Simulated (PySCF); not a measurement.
# RaH: changing the method

Aim: see what other levels and later steps give for RaH.

The runs use PySCF 2.14.0; method and basis as typed in the scripts.

1 further run of the same task is left out (it didn't finish).

### 1 The starting structure

RaH: 2 atoms, charge 0, spin multiplicity 2.

Bond lengths: Ra1–H2 1.971 Å.

### 2 The base run

Input file input.py:

```python
from pyscf import gto, scf, mp

mol = gto.M(
    atom='Ra 0 0 0; H 0 0 1.971',
    basis='ano-rcc-vdzp',
    charge=0,
    spin=1,
    verbose=3,
)
mf = scf.UHF(mol)
mf = mf.sfx2c1e()
mf.kernel()
mp.MP2(mf, frozen=34).kernel()
mf.dip_moment()
print('orbital energies (hartree):', [e[max(0, n-3):n+3].round(4) for e, n in zip(mf.mo_energy, mol.nelec)])
```

Started as:

```console
OMP_NUM_THREADS=1 python input.py
```

Standard output:

```text
WARN: HOMO -0.0937287575150911 >= LUMO -0.0937287575150911

converged SCF energy = -24979.7250989618  <S^2> = 0.75281091  2S+1 = 2.0028089
E(UMP2) = -24979.8619648613  E_corr = -0.136865899515552
E(SCS-UMP2) = -24979.8558845712  E_corr = -0.130785609369943
Dipole moment(X, Y, Z, Debye): -0.00000,  0.00000, -2.88563
orbital energies (hartree): [array([-0.7882, -0.3125, -0.1615,  0.0241,  0.0241,  0.0435]), array([-0.7837, -0.7837, -0.2987,  0.02  ,  0.0553,  0.0553])]
```

Run time: 25 s. Hardware: 1 thread of Intel Xeon Platinum 8559C, shared host; peak memory 0.19 GiB.

Base result: E(SCF) = -24979.725099 Eh, E(MP2) − E(SCF) = -0.13687 Eh, ⟨S²⟩ = 0.753, μ = 2.89 D (of the SCF density).

The bond length is a typed value, not an optimised one.

### 3 Polarisability

Variant 1 changes step after the SCF: mp2 → polarizability.

input.py, as its differences from that of step 2:

```diff
@@ -1,2 +1,3 @@
-from pyscf import gto, scf, mp
+from pyscf import gto, scf
+from pyscf.prop.polarizability import uhf as pol
 
@@ -12,3 +13,4 @@
 mf.kernel()
-mp.MP2(mf, frozen=34).kernel()
+print('polarizability (a.u.)')
+print(pol.Polarizability(mf).polarizability().round(4))
 mf.dip_moment()
```

Started as:

```console
OMP_NUM_THREADS=1 python input.py
```

Standard output:

```text
WARN: HOMO -0.0937287575150911 >= LUMO -0.0937287575150911

converged SCF energy = -24979.7250989618  <S^2> = 0.75281091  2S+1 = 2.0028089
polarizability (a.u.)
[[329.3257  -0.      -0.    ]
 [ -0.     329.3257   0.    ]
 [ -0.       0.     166.0031]]
Dipole moment(X, Y, Z, Debye): -0.00000,  0.00000, -2.88563
orbital energies (hartree): [array([-0.7882, -0.3125, -0.1615,  0.0241,  0.0241,  0.0435]), array([-0.7837, -0.7837, -0.2987,  0.02  ,  0.0553,  0.0553])]
```

Run time: 26 s. Hardware: 1 thread of Intel Xeon Platinum 8559C, shared host; peak memory 0.2 GiB.

Result: E(SCF) = -24979.725099 Eh (no change), ⟨S²⟩ = 0.753, μ = 2.89 D, α(xx, yy, zz) = 329.3, 329.3, 166.0 bohr³.

### 4 Mn15 (UKS)

Variant 2 changes functional: none (Hartree–Fock) → mn15; SCF type: UHF → UKS; step after the SCF: mp2 → analyze.

Input file input.py:

```python
from pyscf import gto, dft

mol = gto.M(
    atom='Ra 0 0 0; H 0 0 1.971',
    basis='ano-rcc-vdzp',
    charge=0,
    spin=1,
    verbose=3,
)
mf = dft.UKS(mol, xc='mn15')
mf = mf.sfx2c1e()
mf.kernel()
mf.analyze()
print('orbital energies (hartree):', [e[max(0, n-3):n+3].round(4) for e, n in zip(mf.mo_energy, mol.nelec)])
```

Started as:

```console
OMP_NUM_THREADS=1 python input.py
```

Standard output:

```text
converged SCF energy = -25003.0754438857  <S^2> = 0.75157563  2S+1 = 2.001575
**** MO energy ****
                             alpha | beta                alpha | beta
MO #1   energy= -3822.49386011693  | -3822.49365310364  occ= 1 | 1
MO #2   energy= -697.703118018201  | -697.703085573204  occ= 1 | 1
MO #3   energy= -593.185213620195  | -593.185399062328  occ= 1 | 1
MO #4   energy= -593.185213620124  | -593.185399062258  occ= 1 | 1
MO #5   energy= -593.184724404877  | -593.184491267087  occ= 1 | 1
MO #6   energy= -171.823552078283  | -171.823361106613  occ= 1 | 1
MO #7   energy= -142.757102873383  | -142.757111400058  occ= 1 | 1
MO #8   energy= -142.757102873367  | -142.757111400043  occ= 1 | 1
MO #9   energy= -142.756917951257  | -142.756686795699  occ= 1 | 1
MO #10  energy= -113.751026434319  | -113.750993629064  occ= 1 | 1
MO #11  energy= -113.75102642894   | -113.750993629056  occ= 1 | 1
MO #12  energy= -113.750997866298  | -113.750987770471  occ= 1 | 1
MO #13  energy= -113.750997866289  | -113.750987769779  occ= 1 | 1
MO #14  energy= -113.750589983955  | -113.750730759678  occ= 1 | 1
MO #15  energy= -41.5298802590498  | -41.5296659305641  occ= 1 | 1
MO #16  energy= -32.0710338057351  | -32.0709716738788  occ= 1 | 1
MO #17  energy= -32.0710338057111  | -32.0709716738547  occ= 1 | 1
MO #18  energy= -32.0699519266999  | -32.0696673650356  occ= 1 | 1
MO #19  energy= -21.4700320955975  | -21.4700193698656  occ= 1 | 1
MO #20  energy= -21.470032084793   | -21.4700193664889  occ= 1 | 1
MO #21  energy= -21.4694309820636  | -21.4693246732708  occ= 1 | 1
MO #22  energy= -21.4694309820463  | -21.4693246732535  occ= 1 | 1
MO #23  energy= -21.4687447196336  | -21.4686278332453  occ= 1 | 1
MO #24  energy= -10.0375043335206  | -10.0375417474622  occ= 1 | 1
MO #25  energy= -10.0375043335197  | -10.0375417474612  occ= 1 | 1
MO #26  energy= -10.0371446527595  | -10.0371473238582  occ= 1 | 1
MO #27  energy= -10.0371429040198  | -10.037143724555   occ= 1 | 1
MO #28  energy= -10.0363913450782  | -10.0364353619237  occ= 1 | 1
MO #29  energy= -10.0363913450773  | -10.0364353619227  occ= 1 | 1
MO #30  energy= -10.0360517422603  | -10.0361225369747  occ= 1 | 1
MO #31  energy= -8.99477304373542  | -8.99417709758658  occ= 1 | 1
MO #32  energy= -5.99513288339402  | -5.9947318852674   occ= 1 | 1
MO #33  energy= -5.99513288338123  | -5.99473188525465  occ= 1 | 1
MO #34  energy= -5.99210695629727  | -5.99139940899182  occ= 1 | 1
MO #35  energy= -2.61144809257004  | -2.61122414186159  occ= 1 | 1
MO #36  energy= -2.61144808318451  | -2.61122413843109  occ= 1 | 1
MO #37  energy= -2.6093029253832   | -2.60862502279922  occ= 1 | 1
MO #38  energy= -2.60930292537764  | -2.60862502279369  occ= 1 | 1
MO #39  energy= -2.60795259219609  | -2.60676480643512  occ= 1 | 1
MO #40  energy= -1.39795822739577  | -1.39303956187788  occ= 1 | 1
MO #41  energy= -0.685973062841498 | -0.681255386417385 occ= 1 | 1
MO #42  energy= -0.681841589631062 | -0.673855346892171 occ= 1 | 1
MO #43  energy= -0.681841589629463 | -0.673855346890782 occ= 1 | 1
MO #44  energy= -0.244503860914453 | -0.234556087725252 occ= 1 | 1
MO #45  energy= -0.138700648629783 | -0.0413667714901962 occ= 1 | 0
MO #46  energy= -0.00843041446523567 | 0.0029044077885254 occ= 0 | 0
MO #47  energy= -0.00843041442253071 | 0.017812719077385  occ= 0 | 0
MO #48  energy= 4.32354448236787e-05 | 0.0178127191368645 occ= 0 | 0
MO #49  energy= 0.0110314527127033 | 0.0292669143828978 occ= 0 | 0
MO #50  energy= 0.0110321277940102 | 0.0292822505863332 occ= 0 | 0
MO #51  energy= 0.0229669858742317 | 0.0357083537746775 occ= 0 | 0
MO #52  energy= 0.0229669859133142 | 0.0357083537954768 occ= 0 | 0
MO #53  energy= 0.138826797269473  | 0.151208315751106  occ= 0 | 0
MO #54  energy= 0.193459359266289  | 0.205003630007859  occ= 0 | 0
MO #55  energy= 0.33741158956112   | 0.342681926188459  occ= 0 | 0
MO #56  energy= 0.337411589591279  | 0.34268192621983   occ= 0 | 0
MO #57  energy= 0.363052381043953  | 0.365102086259416  occ= 0 | 0
MO #58  energy= 0.392966077668349  | 0.397208398356558  occ= 0 | 0
MO #59  energy= 0.392966077682807  | 0.39720839837125   occ= 0 | 0
MO #60  energy= 0.399041699484173  | 0.406269350884524  occ= 0 | 0
MO #61  energy= 0.399041699492733  | 0.406269350893045  occ= 0 | 0
MO #62  energy= 0.407099584964323  | 0.409511132792532  occ= 0 | 0
MO #63  energy= 0.407101023363915  | 0.409512911275689  occ= 0 | 0
MO #64  energy= 0.480678706349135  | 0.48555414296656   occ= 0 | 0
MO #65  energy= 0.759886124544138  | 0.768603894742149  occ= 0 | 0
MO #66  energy= 1.10359155245171   | 1.10775568299928   occ= 0 | 0
MO #67  energy= 1.10359155246749   | 1.10775568301446   occ= 0 | 0
MO #68  energy= 1.62218704137196   | 1.62569639058431   occ= 0 | 0
MO #69  energy= 24.1718230185925   | 24.1715848072497   occ= 0 | 0
MO #70  energy= 24.1718861638178   | 24.1716070686512   occ= 0 | 0
MO #71  energy= 24.1722580803558   | 24.1722590581955   occ= 0 | 0
MO #72  energy= 24.172258080362    | 24.1722590582014   occ= 0 | 0
MO #73  energy= 24.1725617309272   | 24.1729203346733   occ= 0 | 0
MO #74  energy= 24.17272667164     | 24.172966904779    occ= 0 | 0
MO #75  energy= 24.1729543079115   | 24.1734493722181   occ= 0 | 0
MO #76  energy= 24.1729543079161   | 24.1734493722224   occ= 0 | 0
MO #77  energy= 24.173001368904    | 24.1736141802777   occ= 0 | 0

To work with the spin densities directly, `use mulliken_meta_spin()` only printing them here.

 ** Mulliken spin pop alpha/beta on meta-lowdin orthogonal AOs **
 ** Mulliken Spin Density (per atom)  **
spin density of  0 Ra =      0.82533
spin density of  1 H =      0.17467
 ** Mulliken pop alpha/beta on meta-lowdin orthogonal AOs **
 ** Mulliken atomic charges   ( Nelec_alpha | Nelec_beta ) **
charge of  0Ra =      0.61619  (    44.10457     43.27924 )
charge of  1H =     -0.61619  (     0.89543      0.72076 )
Dipole moment(X, Y, Z, Debye): -0.00000, -0.00000, -2.84636
orbital energies (hartree): [array([-0.6818, -0.2445, -0.1387, -0.0084, -0.0084,  0.    ]), array([-0.6739, -0.6739, -0.2346, -0.0414,  0.0029,  0.0178])]
```

Wall time 29 s (1 thread of Intel Xeon Platinum 8559C, shared host); peak memory 0.28 GiB.

Result: E(SCF) = -25003.075444 Eh, ⟨S²⟩ = 0.752, μ = 2.85 D.

### 5 ROHF

Variant 3 changes SCF type: UHF → ROHF.

Input file input.py:

```python
from pyscf import gto, scf, mp

mol = gto.M(
    atom='Ra 0 0 0; H 0 0 1.971',
    basis='ano-rcc-vdzp',
    charge=0,
    spin=1,
    verbose=3,
)
mf = scf.ROHF(mol)
mf = mf.sfx2c1e()
mf.kernel()
mp.MP2(mf, frozen=34).kernel()
mf.dip_moment()
print('orbital energies (hartree):', mf.mo_energy[..., max(0, mol.nelec[1]-3):mol.nelec[0]+3].round(4))
```

Started as:

```console
OMP_NUM_THREADS=1 python input.py
```

Standard output:

```text
converged SCF energy = -24979.7245941594

WARN: RMP2 method does not support ROHF method. ROHF object is converted to UHF object and UMP2 method is called.

E(UMP2) = -24979.8615579489  E_corr = -0.136963789525205
E(SCS-UMP2) = -24979.8555703984  E_corr = -0.130976239084114
Dipole moment(X, Y, Z, Debye): -0.00000, -0.00000, -2.87615
orbital energies (hartree): [-0.7859 -0.7859 -0.3055 -0.0689  0.0398  0.0398  0.0538]
```

Run time: 24 s. Hardware: 1 thread of Intel Xeon Platinum 8559C, shared host.

Result: E(SCF) = -24979.724594 Eh (+0.0137 eV from the base), E(MP2) − E(SCF) = -0.13696 Eh, μ = 2.88 D (of the SCF density).

On these ROHF orbitals the MP2 class gives a UMP2 expression without the singles term, not ROMP2.

### 6 Comparison

| run | E(SCF) (hartree) | from base (eV) | gap, α spin (eV) | SCF dipole (D) | after the SCF |
| --- | --- | --- | --- | --- | --- |
| base | -24979.725099 | 0 | 5.05 | 2.89 | MP2 correlation -3.724 eV, core frozen |
| polarisability | -24979.725099 | 0.0000 | 5.05 | 2.89 | mean α 274.9 bohr³ |
| mn15 (UKS) | -25003.075444 | not comparable | 3.55 | 2.85 | n/a |
| ROHF | -24979.724594 | +0.0137 | n/a | 2.88 | MP2 correlation -3.727 eV, core frozen |

Wall time on 1 thread of Intel Xeon Platinum 8559C, shared host, start-up included: base 25 s; polarisability 26 s; mn15 (UKS) 29 s; ROHF 24 s.

Total energies of different functionals can't be compared with each other; differences within one functional can.
